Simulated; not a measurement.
# PdRuS3: one candidate structure

Aim: relax PdRuS3 from this start, cubic perovskite type (Pm-3m, No. 221), and see where it ends.

Program: an electronic-structure code. Level of theory: DFT PBE, scalar-relativistic, plane waves, PAW. These are calculated values, not measurements.

1 further run of the same task is left out (it didn't finish).

## 1. The system as given

It takes space group Pm-3m (No. 221, cubic). The conventional cell has a = 4.408 Å, b = 4.408 Å, c = 4.408 Å, α = 90.00°, β = 90.00°, γ = 90.00°. Ru (site symmetry m-3m) has 6 S at 2.20 Å in its first shell of neighbours. Around Pd (site symmetry m-3m) lie 12 S at 3.12 Å. S (site symmetry 4/mmm) is surrounded by 2 Ru at 2.20 Å and 4 Pd at 3.12 Å.

As a file:

```
CELL_PARAMETERS angstrom
4.40789 0.00000 0.00000
0.00000 4.40789 0.00000
0.00000 0.00000 4.40789
ATOMIC_POSITIONS crystal
Ru 0.50000 0.50000 0.50000
Pd 0.00000 0.00000 0.00000
S 0.00000 0.50000 0.50000
S 0.50000 0.00000 0.50000
S 0.50000 0.50000 0.00000
```

## 2. A first look at the start

File input.yaml:

```yaml
crystal:
  lattice:
    - [4.4078868919, 0.0, 0.0]
    - [0.0, 4.4078868919, 0.0]
    - [0.0, 0.0, 4.4078868919]
  atoms:
    - { symbol: Ru, position: [0.5, 0.5, 0.5], spin: 1.0 }
    - { symbol: Pd, position: [0.0, 0.0, 0.0] }
    - { symbol: S, position: [0.0, 0.5, 0.5] }
    - { symbol: S, position: [0.5, 0.0, 0.5] }
    - { symbol: S, position: [0.5, 0.5, 0.0] }
basis:
  ecutwfc: 420
kpoints:
  mp_grid: { grid: [4, 4, 4] }
hamiltonian:
  xc: pbe
scf:
  occupations: { method: gaussian, width: 0.1 }
  lower_state_search: "off"
output:
  forces: true
  stress: true
  eigenvalues: true
  populations: true
magnetization:
  spin_polarized: true
```

On the command line:

```console
$ dft run input.yaml --threads 1 --pin off --max-ram 2560MiB --backend cpu --events-out ev --progress --plain --runs-dir out
```

Log:

```text
[... 54 lines left out ...]
SCF 1 converged in 18 iterations: F = -15554.047328 eV  dr2 = 4.81e-10
SCF converged after 18 iterations
Magnetization: -0.0000 μB (26.0000 up, 26.0000 down)
Absolute magnetization: 0.0000 μB (∫|ρ↑−ρ↓|, with the PAW one-centre terms)
Spin contamination: 0.0000 ħ² per cell (⟨S²⟩ above its minimum at these occupations)
Per-site moments (μB) at R_I (Å): [(1.168728502825122e-6, 0.909126671454375), (-4.091618154170818e-6, 1.2856992686858861), (-3.0100986259699143e-6, 0.909126671454375), (-3.0100986258566355e-6, 0.909126671454375), (-3.0100986258508346e-6, 0.909126671454375)]
Free energy (F): -15554.047328 eV
Harris-Foulkes:  -15554.047328 eV  (|F-HF|=4.37e-10)
Internal energy: -15554.017968 eV  (E = F + TS)
E sigma→0 (E₀):  -15554.032648 eV
Entropy (-TS):   -0.029360 eV (-5.872 meV/atom)
Fermi energy:    11.598375 eV
--- Per-component energies (eV) ---
  E_band       = -437.941963
  E_kinetic    = 1358.070976
  E_local      = -4922.817130  (includes V_loc(G=0)·N_el)
  E_nonlocal   = 652.604416
  E_hartree    = 1878.016307
  E_xc         = -649.640084
  E_vxc        = -711.988585  (∫ρ·V_xc dr)
  E_paw        = -9014.932999  (= ΣΔE_a)
  E_vpaw       = -569.844390  (= ΣTr[D̂ρ^β])
  E_aug_tail   = 0.000037  (compensation charges beyond the density's cutoff)
  E_ewald      = -4855.319490
  E_smearing   = -0.029360  (= −TS)
  E_closure    = -0.000000  (closes the sum)
  Σ components = -15554.047328   (vs F -15554.047328, Δ=0.00e0)
--- Forces (eV/Å), atoms counted from 1 ---
  atom   1  Ru     0.00000000     0.00000000     0.00000000
  atom   2  Pd    -0.00000000     0.00000000    -0.00000000
  atom   3  S      0.00000000     0.00000000     0.00000000
  atom   4  S     -0.00000000    -0.00000000     0.00000000
  atom   5  S     -0.00000000    -0.00000000    -0.00000000
  max |Σ_I F_I| component: 1.45e-29 eV/Å
--- Stress (GPa, compression-positive) ---
       14.923573       0.000000       0.000000
        0.000000      14.923573       0.000000
        0.000000       0.000000      14.923573
  P = ⅓ Tr σ = 14.9236 GPa (149.236 kbar)
--- Band table (eV; the first three rows and the last of 20) ---
  k-point 0 ↑: bands = ["-71.6590", "-61.9180", "-37.4303", "-37.4303", "-37.4303", "-32.0328", "-32.0328", "-32.0328", "-3.4969", "-1.4887", "-1.4887", "6.4956", "6.4956", "6.4956", "8.2273", "8.2273", "8.2273", "9.7054", "9.7054", "9.9250", "9.9250", "9.9250", "10.1991", "10.1991", "10.1991", "10.9094", "10.9094", "10.9094", "11.1093", "11.1093", "12.3606", "18.8452"]
  k-point 1 ↑: bands = ["-71.6590", "-61.9179", "-37.4305", "-37.4303", "-37.4303", "-32.0362", "-32.0327", "-32.0327", "-3.2032", "-1.4637", "-1.4569", "5.4167", "6.5105", "6.5105", "7.4971", "7.4971", "8.2902", "8.6835", "8.7116", "9.9389", "9.9389", "10.0833", "10.1287", "10.6642", "11.0165", "11.0165", "11.2479", "11.4160", "11.4160", "13.0898", "13.7080", "18.2608"]
  k-point 2 ↑: bands = ["-71.6590", "-61.9178", "-37.4307", "-37.4303", "-37.4303", "-32.0396", "-32.0327", "-32.0327", "-2.8467", "-1.4727", "-1.4245", "4.5399", "6.6305", "6.6305", "6.9228", "6.9228", "7.8046", "8.2348", "8.3586", "9.8733", "9.8733", "10.0527", "10.2597", "10.8308", "11.4348", "11.6114", "11.6114", "12.0469", "12.0469", "13.5531", "15.9550", "16.8320"]
  k-point 9 ↓: bands = ["-71.6590", "-61.9174", "-37.4306", "-37.4306", "-37.4306", "-32.0392", "-32.0392", "-32.0392", "-1.2140", "-1.2140", "-1.2140", "4.0024", "4.7456", "4.7456", "5.0703", "5.0703", "5.0703", "10.2483", "10.2483", "10.2483", "10.2923", "10.2923", "11.6333", "11.6333", "11.6333", "11.8642", "11.8642", "11.8642", "12.0369", "18.7159", "18.7159", "19.0119"]
--- Löwdin populations: 5 sites ---
  site symbol       q [e]    m [muB]
     0     Ru     15.7262     0.0000
     1     Pd     17.2763    -0.0000
     2      S      6.1870    -0.0000
     3      S      6.1870    -0.0000
     4      S      6.1870    -0.0000
  spilling = 0.008396 (of n_electrons = 52.000000)
```

Run time: 7.2 s. Hardware: 1 thread of Arm Neoverse V1, shared host; peak memory 0.35 GiB.

Per atom:

```
atom  Löwdin electrons
 Ru1             15.73
 Pd2             17.28
  S3              6.19
  S4              6.19
  S5              6.19
```

The Löwdin counts miss 0.44 of the 52 electrons, which the atomic orbitals do not span, so they are no charges.

From the probe: pressure 14.9 GPa, largest force 0.00 eV/Å, gap on this mesh none (metal). With stress or forces this large, a rough relaxation on a coarse mesh goes ahead of the careful one.

## 3. Coarse relaxation

Changes to input.yaml since step 2:

```diff
@@ -6,3 +6,3 @@
   atoms:
-    - { symbol: Ru, position: [0.5, 0.5, 0.5], spin: 1.0 }
+    - { symbol: Ru, position: [0.5, 0.5, 0.5] }
     - { symbol: Pd, position: [0.0, 0.0, 0.0] }
@@ -24,4 +24,6 @@
   eigenvalues: true
-  populations: true
-magnetization:
-  spin_polarized: true
+relax:
+  adjacent_minimum: "off"
+  f_tol: 0.04
+  max_steps: 70
+  cell: { stress_tol: 0.4 }
```

On the command line:

```console
$ dft run input.yaml --threads 1 --pin off --max-ram 2560MiB --backend cpu --events-out ev --progress --plain --runs-dir out
```

Log:

```text
Warning: RAYON_NUM_THREADS=1 ignored (pool sized by the plan → 1); use --threads N
Engine: dft, aarch64-unknown-linux-gnu
Pseudopotentials: kind: paw
Pseudopotential: Ru, paw, valence charge 16, recommended cutoff 420 eV (normal), Ru.paw
Pseudopotential: Pd, paw, valence charge 18, recommended cutoff 420 eV (normal), Pd.paw
Pseudopotential: S, paw, valence charge 6, recommended cutoff 420 eV (normal), S.paw
Functional definition: PBE
  parameter kappa = 0.804
  parameter beta = 0.06672455060314922
  exchange = pbe_x(kappa = kappa, mu = beta*pi^2/3)
  correlation = pbe_c(beta = beta)
Crystal: 5 atoms, lattice volume = 85.643 Å³
Basis set: ecut = 420 eV, 1743 PW (Γ), exchange–correlation on 60×60×60 points (8 copies of the dense FFT grid, shifted against one another)
Bands: 32, of which v1, the nominal top of the filled ones, is band 26 counted from 1 (25 counted from 0)
Symmetry: 48 space group operations
Space group: Pm-3m (ITA 221), of the structure as read, at distance tolerance 4.4e-5 Å
k-points: 10 of 64
Non-local potential: Ru, projectors of the file, l = 0: 3, l = 1: 2, l = 2: 2, l = 3: 1
Non-local potential: Pd, projectors of the file, l = 0: 2, l = 1: 2, l = 2: 2, l = 3: 1
Non-local potential: S, projectors of the file, l = 0: 2, l = 1: 2, l = 2: 2
PAW form: soft (Blöchl's): semilocal exchange-correlation on the pseudo side does not see the compensation charge
PAW one-centre angular grid: Ru, 590 points (default); XC on 64 Gauss nodes
PAW one-centre angular grid: Pd, 590 points (default); XC on 64 Gauss nodes
PAW one-centre angular grid: S, 110 points (default); XC on 64 Gauss nodes
Initial density: superposition of atomic densities (neutral atoms: chi_scale 0, normalization atom), corrected by the library's trained network
Initial wavefunctions: pseudopotential atomic-orbital guess
Functional: x = pbe(κ = 0.804, μ = 0.2195149727645171), c = pbe(β = 0.06672455060314922)
SCF iter   1: F=—  HF=-15554.121405 eV  |F-HF|=—  |Δ(HF+E_count)|=         —  Δρ=2.26e-2  dr2=1.11e0  ethr=1.77e-3  ⟨swp⟩=5.4  Hψ=1315  notcnv=0
preconditioner: auto → Kerker (q_TF=auto, 2.511 Å⁻¹)  [metal: Δε(μ)=0.098 eV  Ē_g=7.426 eV  σ=0.100 eV  W_gap=0.48  n_scr=26 (ndim 8)  ℏωp=24.1 eV  f_vac=0.000  D(μ)=7.38/eV (n_scr^D=80)]
SCF iter   2: F=—  HF=-15554.074586 eV  |F-HF|=—  |Δ(HF+E_count)|=   4.68e-2  Δρ=1.12e-2  dr2=3.30e-1  ethr=1.77e-3  ⟨swp⟩=1.0  Hψ=400  notcnv=0
SCF iter   3: F=—  HF=-15554.049415 eV  |F-HF|=—  |Δ(HF+E_count)|=   2.52e-2  Δρ=2.58e-3  dr2=1.76e-2  ethr=6.35e-4  ⟨swp⟩=1.0  Hψ=315  notcnv=0
SCF iter   4: F=—  HF=-15554.047206 eV  |F-HF|=—  |Δ(HF+E_count)|=   2.21e-3  Δρ=5.05e-4  dr2=2.26e-4  ethr=3.38e-5  ⟨swp⟩=1.0  Hψ=315  notcnv=0
SCF iter   5: F=—  HF=-15554.047186 eV  |F-HF|=—  |Δ(HF+E_count)|=   1.99e-5  Δρ=1.53e-4  dr2=1.85e-5  ethr=4.34e-7  ⟨swp⟩=2.1  Hψ=594  notcnv=0
SCF iter   6: F=—  HF=-15554.047327 eV  |F-HF|=—  |Δ(HF+E_count)|=   1.41e-4  Δρ=4.76e-5  dr2=2.45e-6  ethr=3.55e-8  ⟨swp⟩=2.2  Hψ=493  notcnv=0
SCF iter   7: F=—  HF=-15554.047327 eV  |F-HF|=—  |Δ(HF+E_count)|=   7.73e-7  Δρ=1.04e-5  dr2=1.30e-7  ethr=4.71e-9  ⟨swp⟩=2.6  Hψ=491  notcnv=0
SCF iter   8: F=-15554.047328 eV  HF=-15554.047328 eV  |F-HF|=6.04e-10  |Δ(HF+E_count)|=   7.41e-8  Δρ=3.07e-6  dr2=8.06e-9  ethr=1.92e-10  ⟨swp⟩=5.5  Hψ=1212  notcnv=0
SCF 1 converged in 8 iterations: F = -15554.047328 eV  dr2 = 8.06e-9
relax step   1: F+E_penalty+E_count = -15554.04732755 eV  Δ(F+E_penalty+E_count) = +0.000e0 eV  max|allowed force component| = 2.367e-29 eV/Å  Δτ_max = 0.0000 Å  P = +14.924 GPa  Ω = 85.643 Å³  (8 SCF iters, dr2 threshold 1.00e-7 eV, accepted)
Crystal: 5 atoms, lattice volume = 95.276 Å³
Basis set: ecut = 420 eV, 1863 PW (Γ), exchange–correlation on 60×60×60 points (8 copies of the dense FFT grid, shifted against one another)
Initial density: handed on by an earlier stage of this run
Initial wavefunctions: those handed on with the density
iter 1 solved again at ethr=1.23e-3 eV; its pass at ethr=3.10e-3 eV (dr2=6.42e-1 eV) is discarded
SCF iter   1: F=—  HF=-15554.544497 eV  |F-HF|=—  |Δ(HF+E_count)|=         —  Δρ=1.69e-2  dr2=6.44e-1  ethr=1.23e-3  ⟨swp⟩=1.0  Hψ=1526  notcnv=0
preconditioner: auto → Kerker (q_TF=auto, 2.466 Å⁻¹)  [metal: Δε(μ)=0.089 eV  Ē_g=6.865 eV  σ=0.100 eV  W_gap=0.47  n_scr=26 (ndim 8)  ℏωp=22.8 eV  f_vac=0.000  D(μ)=5.84/eV (n_scr^D=56)]
SCF iter   2: F=—  HF=-15554.502920 eV  |F-HF|=—  |Δ(HF+E_count)|=   4.16e-2  Δρ=7.27e-3  dr2=1.48e-1  ethr=1.23e-3  ⟨swp⟩=1.0  Hψ=320  notcnv=0
SCF iter   3: F=—  HF=-15554.488832 eV  |F-HF|=—  |Δ(HF+E_count)|=   1.41e-2  Δρ=1.38e-3  dr2=2.41e-3  ethr=2.85e-4  ⟨swp⟩=1.0  Hψ=336  notcnv=0
SCF iter   4: F=—  HF=-15554.488229 eV  |F-HF|=—  |Δ(HF+E_count)|=   6.02e-4  Δρ=5.07e-4  dr2=7.46e-4  ethr=4.63e-6  ⟨swp⟩=2.1  Hψ=617  notcnv=0
SCF iter   5: F=—  HF=-15554.488180 eV  |F-HF|=—  |Δ(HF+E_count)|=   4.95e-5  Δρ=1.95e-4  dr2=4.29e-5  ethr=1.44e-6  ⟨swp⟩=1.0  Hψ=317  notcnv=0
SCF iter   6: F=—  HF=-15554.487775 eV  |F-HF|=—  |Δ(HF+E_count)|=   4.05e-4  Δρ=3.71e-5  dr2=1.85e-6  ethr=8.26e-8  ⟨swp⟩=2.0  Hψ=509  notcnv=0
SCF iter   7: F=-15554.487776 eV  HF=-15554.487776 eV  |F-HF|=1.19e-7  |Δ(HF+E_count)|=   9.30e-7  Δρ=1.02e-5  dr2=1.18e-7  ethr=9.62e-10  ⟨swp⟩=5.9  Hψ=1383  notcnv=0
SCF 2 converged in 7 iterations: F = -15554.487776 eV  dr2 = 1.18e-7
relax step   2: F+E_penalty+E_count = -15554.48777628 eV  Δ(F+E_penalty+E_count) = -4.404e-1 eV  max|allowed force component| = 1.373e-29 eV/Å  Δτ_max = 0.0000 Å  P = +1.111 GPa  Ω = 95.276 Å³  energy of the carried Pulay correction = -1.774e-3 eV  (7 SCF iters, dr2 threshold 5.00e-7 eV, accepted)
Crystal: 5 atoms, lattice volume = 96.146 Å³
iter 1 solved again at ethr=7.61e-6 eV; its pass at ethr=3.10e-3 eV (dr2=3.96e-3 eV) is discarded
SCF iter   1: F=—  HF=-15554.491988 eV  |F-HF|=—  |Δ(HF+E_count)|=         —  Δρ=1.41e-3  dr2=4.51e-3  ethr=7.61e-6  ⟨swp⟩=2.9  Hψ=1455  notcnv=0
preconditioner: auto → Kerker (q_TF=auto, 2.463 Å⁻¹)  [metal: Δε(μ)=0.040 eV  Ē_g=6.798 eV  σ=0.100 eV  W_gap=0.22  n_scr=26 (ndim 8)  ℏωp=22.7 eV  f_vac=0.000  D(μ)=7.17/eV (n_scr^D=80)]
SCF iter   2: F=—  HF=-15554.491758 eV  |F-HF|=—  |Δ(HF+E_count)|=   2.30e-4  Δρ=6.47e-4  dr2=1.14e-3  ethr=7.61e-6  ⟨swp⟩=1.0  Hψ=320  notcnv=0
SCF iter   3: F=—  HF=-15554.491664 eV  |F-HF|=—  |Δ(HF+E_count)|=   9.38e-5  Δρ=1.18e-4  dr2=4.66e-5  ethr=2.19e-6  ⟨swp⟩=1.0  Hψ=320  notcnv=0
SCF iter   4: F=—  HF=-15554.491200 eV  |F-HF|=—  |Δ(HF+E_count)|=   4.65e-4  Δρ=2.92e-5  dr2=1.04e-6  ethr=8.96e-8  ⟨swp⟩=1.0  Hψ=320  notcnv=0
iter 5 did not close the SCF: its close was put off for the readings that it lacked (scf_convergence_deferred on its scf_iter line)
SCF iter   5: F=-15554.491200 eV  HF=-15554.491200 eV  |F-HF|=2.36e-8  |Δ(HF+E_count)|=   1.03e-7  Δρ=8.26e-6  dr2=6.61e-8  ethr=2.00e-9  ⟨swp⟩=2.2  Hψ=481  notcnv=0
SCF iter   6: F=-15554.491200 eV  HF=-15554.491200 eV  |F-HF|=3.11e-9  |Δ(HF+E_count)|=   2.90e-8  Δρ=1.80e-6  dr2=3.88e-9  ethr=1.27e-10  ⟨swp⟩=2.0  Hψ=983  notcnv=0
SCF 3 converged in 6 iterations: F = -15554.491200 eV  dr2 = 3.88e-9
relax step   3: F+E_penalty+E_count = -15554.49119966 eV  Δ(F+E_penalty+E_count) = -3.423e-3 eV  max|allowed force component| = 1.770e-29 eV/Å  Δτ_max = 0.0000 Å  P = +0.215 GPa  Ω = 96.146 Å³  energy of the carried Pulay correction = -1.924e-3 eV  (6 SCF iters, dr2 threshold 5.00e-7 eV, accepted)
Basis set: ecut = 420 eV, 1863 PW (Γ), exchange–correlation on 64×64×64 points (8 copies of the dense FFT grid, shifted against one another)
Initial wavefunctions: pseudopotential atomic-orbital guess (no wavefunctions were taken with the density)
iter 1 solved again at ethr=4.69e-7 eV; its pass at ethr=3.10e-3 eV (dr2=2.44e-4 eV) is discarded
SCF iter   1: F=—  HF=-15554.491634 eV  |F-HF|=—  |Δ(HF+E_count)|=         —  Δρ=3.17e-4  dr2=3.56e-6  ethr=4.69e-7  ⟨swp⟩=3.1  Hψ=2086  notcnv=0
preconditioner: auto → Kerker (q_TF=auto, 2.463 Å⁻¹)  [metal: Δε(μ)=0.034 eV  Ē_g=6.796 eV  σ=0.100 eV  W_gap=0.19  n_scr=26 (ndim 8)  ℏωp=22.7 eV  f_vac=0.000  D(μ)=7.35/eV (n_scr^D=80)]
SCF iter   2: F=—  HF=-15554.492676 eV  |F-HF|=—  |Δ(HF+E_count)|=   1.04e-3  Δρ=1.62e-4  dr2=9.66e-7  ethr=6.85e-9  ⟨swp⟩=2.2  Hψ=542  notcnv=0
SCF iter   3: F=—  HF=-15554.492855 eV  |F-HF|=—  |Δ(HF+E_count)|=   1.78e-4  Δρ=4.40e-6  dr2=6.10e-9  ethr=1.86e-9  ⟨swp⟩=2.2  Hψ=501  notcnv=0
iter 4 did not close the SCF: its close was put off for the readings that it lacked (scf_convergence_deferred on its scf_iter line)
SCF iter   4: F=-15554.492855 eV  HF=-15554.492855 eV  |F-HF|=3.71e-10  |Δ(HF+E_count)|=   6.39e-8  Δρ=1.09e-6  dr2=1.52e-9  ethr=1.17e-11  ⟨swp⟩=2.4  Hψ=586  notcnv=0
iter 5 did not close the SCF: its close was put off for the readings that it lacked (scf_convergence_deferred on its scf_iter line)
SCF iter   5: F=-15554.492855 eV  HF=-15554.492855 eV  |F-HF|=1.82e-12  |Δ(HF+E_count)|=  4.53e-10  Δρ=2.56e-7  dr2=9.79e-11  ethr=2.92e-12  ⟨swp⟩=2.0  Hψ=473  notcnv=0
SCF iter   6: F=-15554.492855 eV  HF=-15554.492855 eV  |F-HF|=3.64e-12  |Δ(HF+E_count)|=  4.37e-11  Δρ=1.00e-7  dr2=1.14e-11  ethr=1.00e-12  ⟨swp⟩=1.9  Hψ=827  notcnv=0
SCF 4 converged in 6 iterations: F = -15554.492855 eV  dr2 = 1.14e-11
relax step   4: F+E_penalty+E_count = -15554.49285467 eV  Δ(F+E_penalty+E_count) = -1.655e-3 eV  max|allowed force component| = 8.756e-30 eV/Å  Δτ_max = 0.0000 Å  P = +0.224 GPa  Ω = 96.146 Å³  stress off target by 2.24e-1 GPa  SCF on the basis re-selected at this cell (its energy is not comparable with the rows above)  (6 SCF iters)
basis re-selected at this cell: Δ(F+E_penalty+E_count) = -1.655e-3 eV, ΔP = +0.009 GPa vs the last step (what re-selecting the basis moved, of the pressure what is left beyond the Pulay correction that the steps carried, after the strain that the cell walked since its last selection, with what the two solves' SCF thresholds leave and, on support functions, any second-order correction that the steps lacked; it is no measure of the basis error at this ecutwfc). The dense FFT grid was sized anew with the basis: this SCF ran on 32×32×32 points, the steps before it on 30×30×30, so part of this shift can come from that change (see relax.cell in the input reference). This SCF's stress stands 2.24e-1 GPa from its target on what of the cell is left free (relax.cell.stress_tol is 4.00e-1 GPa) and its largest allowed force component is 8.76e-30 eV/Å (relax.f_tol is 4.00e-2 eV/Å): within both
SCF converged after 6 iterations
Free energy (F): -15554.492855 eV
Harris-Foulkes:  -15554.492855 eV  (|F-HF|=3.64e-12)
Internal energy: -15554.456123 eV  (E = F + TS)
E sigma→0 (E₀):  -15554.474489 eV
Entropy (-TS):   -0.036732 eV (-7.346 meV/atom)
Fermi energy:    9.618506 eV
--- Per-component energies (eV) ---
  E_band       = -522.610007
  E_kinetic    = 1345.626237
  E_local      = -5196.960369  (includes V_loc(G=0)·N_el)
  E_nonlocal   = 651.962142
  E_hartree    = 1975.580198
  E_xc         = -644.518033
  E_vxc        = -705.033056  (∫ρ·V_xc dr)
  E_paw        = -9014.481856  (= ΣΔE_a)
  E_vpaw       = -569.365314  (= ΣTr[D̂ρ^β])
  E_aug_tail   = 0.000023  (compensation charges beyond the density's cutoff)
  E_ewald      = -4671.664465
  E_smearing   = -0.036732  (= −TS)
  E_closure    = 0.000000  (closes the sum)
  Σ components = -15554.492855   (vs F -15554.492855, Δ=0.00e0)
--- Forces (eV/Å), atoms counted from 1 ---
  atom   1  Ru    -0.00000000    -0.00000000     0.00000000
  atom   2  Pd    -0.00000000     0.00000000    -0.00000000
  atom   3  S      0.00000000     0.00000000    -0.00000000
  atom   4  S     -0.00000000     0.00000000     0.00000000
  atom   5  S      0.00000000    -0.00000000     0.00000000
  max |Σ_I F_I| component: 8.81e-30 eV/Å
--- Stress (GPa, compression-positive) ---
        0.224354      -0.000000      -0.000000
       -0.000000       0.224354       0.000000
       -0.000000       0.000000       0.224354
  P = ⅓ Tr σ = 0.2244 GPa (2.244 kbar)
--- Band table (eV; the first three rows and the last of 10) ---
  k-point 0: bands = ["-73.4070", "-63.7451", "-39.1814", "-39.1814", "-39.1814", "-33.7920", "-33.7920", "-33.7920", "-4.6749", "-2.9537", "-2.9537", "5.0644", "5.0644", "5.0644", "6.8168", "6.8168", "6.8168", "8.0768", "8.0768", "8.2036", "8.2036", "8.2036", "8.4612", "8.4612", "8.4612", "8.9325", "8.9325", "8.9325", "9.0012", "9.0012", "10.5294", "15.7857"]
  k-point 1: bands = ["-73.4070", "-63.7451", "-39.1815", "-39.1814", "-39.1814", "-33.7938", "-33.7919", "-33.7919", "-4.4283", "-2.9610", "-2.9315", "4.0915", "5.1233", "5.1233", "6.1117", "6.1117", "6.8640", "7.0058", "7.2322", "8.1589", "8.1589", "8.3724", "8.4120", "8.7140", "9.1354", "9.1354", "9.2323", "9.4289", "9.4289", "10.8203", "11.6724", "16.1432"]
  k-point 2: bands = ["-73.4070", "-63.7450", "-39.1816", "-39.1814", "-39.1814", "-33.7956", "-33.7919", "-33.7919", "-4.1271", "-3.0057", "-2.9090", "3.3109", "5.3767", "5.3767", "5.4621", "5.4621", "6.2646", "6.8312", "6.9146", "8.0647", "8.0647", "8.3592", "8.5041", "8.7830", "9.4578", "9.6003", "9.6003", "9.9832", "9.9832", "11.3281", "13.5845", "14.5835"]
  k-point 9: bands = ["-73.4070", "-63.7449", "-39.1816", "-39.1816", "-39.1816", "-33.7954", "-33.7954", "-33.7954", "-2.8328", "-2.8328", "-2.8328", "2.6888", "3.5363", "3.5363", "3.9910", "3.9910", "3.9910", "8.4790", "8.4790", "8.4790", "8.5375", "8.5375", "9.6660", "9.6660", "9.6660", "9.8100", "9.8100", "9.8100", "10.4300", "15.6228", "15.6228", "16.8348"]
--- Relaxed structure (3 steps of the walk, 3 accepted, 1 SCFs on fresh bases) ---
  F+E_penalty+E_count = -15554.49285467 eV   max|allowed force component| = 8.756e-30 eV/Å   (the final SCF, on the basis selected at the relaxed cell)
  cell:  # Å, volume = 96.1457 Å³
    - [4.581172148797257, -1.2037062152420224e-33, 1.2839532962581571e-33]
    - [-1.0753108856162066e-33, 4.581172148797257, 0.0]
    - [1.2839532962581571e-33, 0.0, 4.581172148797257]
  atoms:
    - { symbol: Ru, position: [0.5, 0.5, 0.5] }
    - { symbol: Pd, position: [9.909759855202776e-47, -4.778901837455777e-37, 1.0194990586437377e-35] }
    - { symbol: S, position: [8.061058365638062e-48, 0.5, 0.5] }
    - { symbol: S, position: [0.5, -2.2756675413880155e-38, 0.5] }
    - { symbol: S, position: [0.5, 0.5, -1.6384806299671994e-36] }
```

Run time: 7.8 s. Hardware: 1 thread of Arm Neoverse V1, shared host; peak memory 0.36 GiB.

The steps of the relaxation:

| step | E - E(step 1) (eV/cell) | largest force component (eV/Å) | pressure (GPa) | volume (Å³) |
| --- | --- | --- | --- | --- |
| 1 | 0.0000 | 0.0000 | 14.92 | 85.64 |
| 2 | -0.4404 | 0.0000 | 1.11 | 95.28 |
| 3 | -0.4439 | 0.0000 | 0.21 | 96.15 |
| 4 | -0.4455 | 0.0000 | 0.22 | 96.15 |

Step 1 is the start. Step 4 repeats the geometry before it on a plane-wave basis chosen anew for that cell, so its energy need not be comparable with the rows above.

|  | before | after | change |
| --- | --- | --- | --- |
| a (Å) | 4.408 | 4.581 | +3.9 % |
| b (Å) | 4.408 | 4.581 | +3.9 % |
| c (Å) | 4.408 | 4.581 | +3.9 % |
| volume (Å³/atom) | 17.13 | 19.23 | +12.3 % |
| shortest distance (Å) | 2.204 | 2.291 | +3.9 % |
| space group (0.01 Å) | Pm-3m | Pm-3m | same |

Forces and stress were held to the start's 48 operations: a distortion of lower symmetry was not tested.

(Part 1 of 2 ends here.)
